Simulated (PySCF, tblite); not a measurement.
**C₅H₈BrFGe: geometry, infrared bands and NMR shifts**

Wanted: the infrared bands and NMR shifts of C₅H₈BrFGe (`C#C[C](C)(C)[Ge@@H]([F])[Br]`), by calculation.

Programs: tblite 0.8.0 and PySCF 2.14.0, with density-fitted response routines of our own. Each step states its level of theory. These are calculated values for one molecule in the gas phase, unless marked as measured. Atoms are numbered from 0 throughout.

## Step 1: Starting geometry

16 atoms, charge 0, multiplicity 1; geometry from: force field or distance geometry start.

Bonds of the start (Å): C0–C1 1.22, C1–C2 1.46, C2–C3 1.55, C2–C4 1.53, C2–Ge5 1.96, Ge5–F6 1.75, Ge5–Br7 2.33, C0–H8 1.06, C3–H9 1.11, C3–H10 1.11, C3–H11 1.11, C4–H12 1.11, C4–H13 1.11, C4–H14 1.10, Ge5–H15 1.55.

## Step 2: Optimising the geometry with GFN2-xTB

What the job is given:

```
{"job": {"kind": "relax", "xc": "GFN2-xTB", "basis": "xTB"}, "charge": 0, "multiplicity": 1}
C      2.461400     0.442700     0.969000
C      1.373200     0.237700     0.456100
C      0.075600    -0.030100    -0.145300
C     -0.058500     0.782400    -1.458200
C     -0.083800    -1.528500    -0.420800
Ge    -1.331100     0.547900     1.097900
F     -2.906900     0.215100     0.411600
Br    -1.096500    -0.575000     3.129800
H      3.400800     0.628800     1.413600
H      0.041800     1.862300    -1.244500
H      0.728900     0.472200    -2.173900
H     -1.052700     0.596100    -1.918600
H      0.697100    -1.871700    -1.125400
H     -1.072800    -1.741700    -0.878300
H      0.007700    -2.102900     0.514300
H     -1.191700     2.073500     1.361300
```

Started as:

```
OMP_NUM_THREADS=1 python probes_run.py task.json out
```

This one command runs all jobs of the session in turn.

The log of the run:

```text
step      E/eV     max force
  0    -695.20580    2.157
  1    -695.17699    5.687
  2    -695.31797    0.451
  3    -695.33225    0.408
  4    -695.35135    0.374
  5    -695.36479    0.330
  6    -695.38309    0.326
  7    -695.39610    0.306
  8    -695.40626    0.244
  9    -695.41197    0.180
 10    -695.41570    0.146
 11    -695.41872    0.139
 12    -695.42103    0.145
 13    -695.42241    0.103
 14    -695.42308    0.060
 15    -695.42349    0.065
 16    -695.42390    0.068
 17    -695.42437    0.073
 18    -695.42479    0.044
 19    -695.42515    0.048
 20    -695.42549    0.056
 21    -695.42583    0.074
 22    -695.42615    0.060
 23    -695.42640    0.039
 24    -695.42661    0.040
 25    -695.42681    0.041
 26    -695.42704    0.040
 27    -695.42725    0.039
 28    -695.42747    0.042
 29    -695.42767    0.044
 30    -695.42785    0.041
 31    -695.42799    0.031
 32    -695.42810    0.025
 33    -695.42823    0.031
 34    -695.42840    0.046
 35    -695.42861    0.051
 36    -695.42880    0.037
 37    -695.42895    0.035
 38    -695.42908    0.031
 39    -695.42921    0.045
 40    -695.42938    0.053
 41    -695.42956    0.046
 42    -695.42974    0.042
 43    -695.42988    0.031
 44    -695.42996    0.024
 45    -695.43002    0.020
 46    -695.43009    0.022
 47    -695.43014    0.021
 48    -695.43018    0.013
 49    -695.43021    0.010
 50    -695.43022    0.009
```

Step by step: (not every step is listed) (the energy doesn't fall at every step)

```tsv
step	energy from step 0 (eV)	largest force (eV/Å)
0	0.0000	2.1572
1	0.0288	5.6869
2	-0.1122	0.4506
3	-0.1265	0.4076
4	-0.1456	0.3743
5	-0.1590	0.3295
6	-0.1773	0.3261
7	-0.1903	0.3065
8	-0.2005	0.2443
11	-0.2129	0.1391
14	-0.2173	0.0600
17	-0.2186	0.0726
20	-0.2197	0.0558
23	-0.2206	0.0386
26	-0.2212	0.0401
29	-0.2219	0.0439
32	-0.2223	0.0251
35	-0.2228	0.0511
38	-0.2233	0.0307
41	-0.2238	0.0457
44	-0.2242	0.0236
45	-0.2242	0.0200
46	-0.2243	0.0225
47	-0.2243	0.0215
48	-0.2244	0.0135
49	-0.2244	0.0103
50	-0.2244	0.0094
```

Distances of close pairs at the start and the end, largest changes first:

```tsv
bond	before (Å)	after (Å)	change (Å)
C2–Ge5	1.964	2.070	+0.106
Ge5–Br7	2.333	2.293	-0.040
Ge5–F6	1.751	1.781	+0.030
C2–C3	1.550	1.524	-0.025
C0–C1	1.220	1.198	-0.022
C3–H11	1.111	1.090	-0.022
C4–H13	1.110	1.091	-0.020
C3–H10	1.108	1.090	-0.018
```

The end geometry stands in the next job.

## Step 3: Harmonic vibrations with GFN2-xTB

What the job is given:

```
{"job": {"kind": "ir", "xc": "GFN2-xTB", "basis": "xTB"}, "charge": 0, "multiplicity": 1}
C      2.495382     0.425668     0.921434
C      1.435007     0.219327     0.403192
C      0.143930    -0.032833    -0.192017
C     -0.028271     0.768494    -1.477216
C     -0.059931    -1.526846    -0.422249
Ge    -1.284640     0.605390     1.163353
F     -2.867898     0.240293     0.435060
Br    -1.262492    -0.573432     3.130587
H      3.434843     0.596608     1.356523
H      0.113214     1.833684    -1.293708
H      0.708847     0.446659    -2.212757
H     -1.024654     0.612291    -1.889414
H      0.669475    -1.896114    -1.142476
H     -1.061297    -1.714495    -0.811642
H      0.068444    -2.084238     0.507048
H     -1.487557     2.088486     1.512872
```

The log of the run:

```text
mode    cm-1     km/mol
  1      21.3      0.89
  2      53.9      0.50
  3      90.6     11.22
  4     130.6      7.73
  5     137.5     10.06
  6     154.2      0.23
  7     209.8      1.60
  8     216.7      0.20
  9     236.1      2.77
 10     264.6     12.93
 11     291.7     23.56
 12     320.6      3.44
 13     354.5      3.29
 14     433.4    127.89
 15     466.0      3.97
 16     508.2      7.17
 17     574.1    240.81
 18     581.6    117.65
 19     663.5     10.29
 20     671.0     15.14
 21     810.6      3.83
 22     966.9      2.69
 23     968.3      4.45
 24    1015.8      4.41
 25    1122.0     57.23
 26    1166.3      0.65
 27    1226.3      0.91
 28    1401.0      9.63
 29    1414.0      5.90
 30    1470.3      2.20
 31    1481.1      4.09
 32    1481.9      6.80
 33    1493.2      7.61
 34    1698.3    427.31
 35    2269.6      2.99
 36    2996.6     26.28
 37    2999.0     10.28
 38    3004.0     21.52
 39    3008.8     28.88
 40    3013.0     13.02
 41    3015.5     32.70
 42    3392.5     10.00
```

Which atoms move in the most intense modes:

```tsv
cm⁻¹	km/mol	atoms
433	127.9	F6 73 %, Ge5 22 %
574	240.8	H15 85 %
582	117.7	H15 95 %
1122	57.2	C2 24 %, H10 18 %, H12 17 %
1698	427.3	H15 98 %
2997	26.3	H14 86 %
3009	28.9	H11 44 %, H10 34 %, H9 12 %
3016	32.7	H12 68 %, H10 12 %
```

## Step 4: Shielding tensors: PBE0/pcSseg-1

Settings changed since step 3:

```diff
@@ -1,2 +1,2 @@
-{"job": {"kind": "ir", "xc": "GFN2-xTB", "basis": "xTB"}, "charge": 0, "multiplicity": 1}
+{"job": {"kind": "nmr", "xc": "PBE0", "basis": "pcSseg-1"}, "charge": 0, "multiplicity": 1}
 C      2.495382     0.425668     0.921434
```

Level: GIAO PBE0/pcSseg-1 NMR shielding, non-relativistic, gas phase.

The log of the run:

```text
coarse grid: 65728 points
cycle   1  E = -4944.7808882397  dE = -1.099e+00  |g| = 1.320e+00  |ddm| = 3.934e+00
cycle   2  E = -4944.5621631692  dE =  2.187e-01  |g| = 1.664e+00  |ddm| = 1.997e+00
cycle   3  E = -4944.9234373575  dE = -3.613e-01  |g| = 3.751e-01  |ddm| = 1.449e+00
cycle   4  E = -4944.9431196796  dE = -1.968e-02  |g| = 1.120e-01  |ddm| = 3.343e-01
cycle   5  E = -4944.9446333012  dE = -1.514e-03  |g| = 4.901e-02  |ddm| = 1.137e-01
cycle   6  E = -4944.9451308384  dE = -4.975e-04  |g| = 1.640e-02  |ddm| = 4.468e-02
cycle   7  E = -4944.9451907293  dE = -5.989e-05  |g| = 3.097e-03  |ddm| = 1.392e-02
cycle   8  E = -4944.9451922858  dE = -1.556e-06  |g| = 7.299e-04  |ddm| = 3.243e-03
final grid: 136736 points
cycle   9  E = -4944.9451966888  dE = -5.876e-08  |g| = 1.003e-03  |ddm| = 4.615e-03
cycle  10  E = -4944.9451965307  dE =  1.581e-07  |g| = 1.415e-03  |ddm| = 2.159e-03
cycle  11  E = -4944.9451968778  dE = -3.471e-07  |g| = 2.194e-04  |ddm| = 1.187e-03
cycle  12  E = -4944.9451968877  dE = -9.863e-09  |g| = 4.486e-05  |ddm| = 1.884e-04
cycle  13  E = -4944.9451968882  dE = -4.475e-10  |g| = 1.167e-05  |ddm| = 4.205e-05
converged SCF energy = -4944.9451968882

GIAO shielding tensors (ppm)
atom      isotropic    diamagn.    paramagn.     s11        s22        s33       span
  0 C      106.933     258.362    -151.428     39.906     43.437    237.457    197.551
  1 C       96.200     262.825    -166.625     -8.165     -2.534    299.298    307.463
  2 C      146.310     239.659     -93.348    134.069    140.066    164.796     30.727
  3 C      160.831     245.439     -84.608    147.295    149.322    185.875     38.581
  4 C      161.431     245.485     -84.054    148.494    150.994    184.805     36.311
  5 Ge    1245.974    2753.179   -1507.205   1179.287   1259.750   1298.885    119.598
  6 F      340.718     475.758    -135.039    289.824    347.368    384.964     95.140
  7 Br    2556.121    3123.990    -567.868   2203.270   2568.284   2896.810    693.540
  8 H       29.826      34.363      -4.537     24.362     24.975     40.141     15.779
  9 H       29.949      29.065       0.884     25.511     27.903     36.432     10.920
 10 H       30.069      28.784       1.285     26.041     27.431     36.734     10.694
 11 H       30.033      29.804       0.229     25.021     28.833     36.245     11.224
 12 H       30.229      29.058       1.171     26.217     27.593     36.877     10.660
 13 H       30.064      29.891       0.174     25.514     28.634     36.046     10.533
 14 H       29.618      29.126       0.493     24.196     30.348     34.312     10.116
 15 H       24.827      26.145      -1.318     18.122     19.732     36.629     18.507
```

Run time: 61 s. Hardware: 1 thread of Arm Neoverse V1, shared host; peak memory 1 GiB.

The references, computed at this level on geometries of the same kind, shield at (ppm): 1H TMS 31.72, 13C TMS 186.9, 19F CFCl3 170.9, 73Ge GeMe4 1331, 79Br HBr 2622. Their shielding less the atom's gives the shift. The references are single molecules in the gas phase, so shifts against H2O, NH3, PH3, H3PO4 or CFCl3 are not on the usual liquid scales and can be off by tens of ppm. Atoms listed in one row are averaged.

```tsv
atoms	environment	σ (ppm)	δ (ppm)
C1	alkyne carbon	96.2	90.7
C0	terminal alkyne carbon	106.9	80.0
C2	propargylic fully substituted sp3 carbon bonded to Ge	146.3	40.6
C3	methyl carbon	160.8	26.1
C4	methyl carbon	161.4	25.5
H15	hydrogen on a germanium bonded to C, Br, F	24.83	6.89
H8	hydrogen on a terminal alkyne carbon	29.83	1.89
H12, H13, H14	hydrogen on a methyl carbon	29.97	1.75
H9, H10, H11	hydrogen on a methyl carbon	30.02	1.70
Ge5	germanium bonded to C, Br, F, H	1246	85
F6	fluorine bonded to Ge	340.7	-169.8
Br7	bromine bonded to Ge	2556	66
```

The run also stored atomic charges by several schemes (e):

```tsv
atoms	Mulliken	IAO	Hirshfeld	ESP fit
C0	-0.41	-0.24	-0.11	-0.35
C1	0.52	-0.04	-0.05	-0.23
C2	-0.88	-0.15	-0.02	0.60
C3	-0.14	-0.41	-0.11	-0.50
C4	-0.14	-0.41	-0.12	-0.46
Ge5	1.04	0.98	0.45	0.12
F6	-0.49	-0.53	-0.26	-0.27
Br7	-0.34	-0.23	-0.11	-0.09
```

Mayer bond orders: C0–C1 2.48, C1–C2 0.78, C2–C3 1.02, C2–C4 1.02, C2–Ge5 0.82, Ge5–F6 0.79, Ge5–Br7 0.93.

## Step 5: What came out

```
                                                              quantity                             value
                             strongest single infrared mode (GFN2-xTB)             1698 cm⁻¹, 427 km/mol
                                          zero-point energy (GFN2-xTB)                     68.3 kcal/mol
                                13C shifts against TMS (PBE0/pcSseg-1)  90.7, 80.0, 40.6, 26.1, 25.5 ppm
1H shifts against TMS (PBE0/pcSseg-1, means over atoms taken as alike)        6.89, 1.89, 1.75, 1.70 ppm
                             73Ge shifts against GeMe4 (PBE0/pcSseg-1)                            85 ppm
                              19F shifts against CFCl3 (PBE0/pcSseg-1)                        -169.8 ppm
                               79Br shifts against HBr (PBE0/pcSseg-1)                            66 ppm
```

Relaxing lowered the energy by 0.224 eV in 50 steps; the close pair that moved most is C2–Ge5, from 1.964 to 2.070 Å. No mode is imaginary among the 42: a minimum at this level. The strongest single mode, at 1698 cm⁻¹, moves mainly H15. Unscaled tight-binding wavenumbers are off by several per cent, some by more. Its intensities can rank the bands wrongly. At PBE0/pcSseg-1: The widest tensor belongs to Br7: span 694 ppm, with a paramagnetic part of -568 ppm. Spin-orbit coupling is left out, which matters for shieldings and couplings at and beside the heavy atoms.
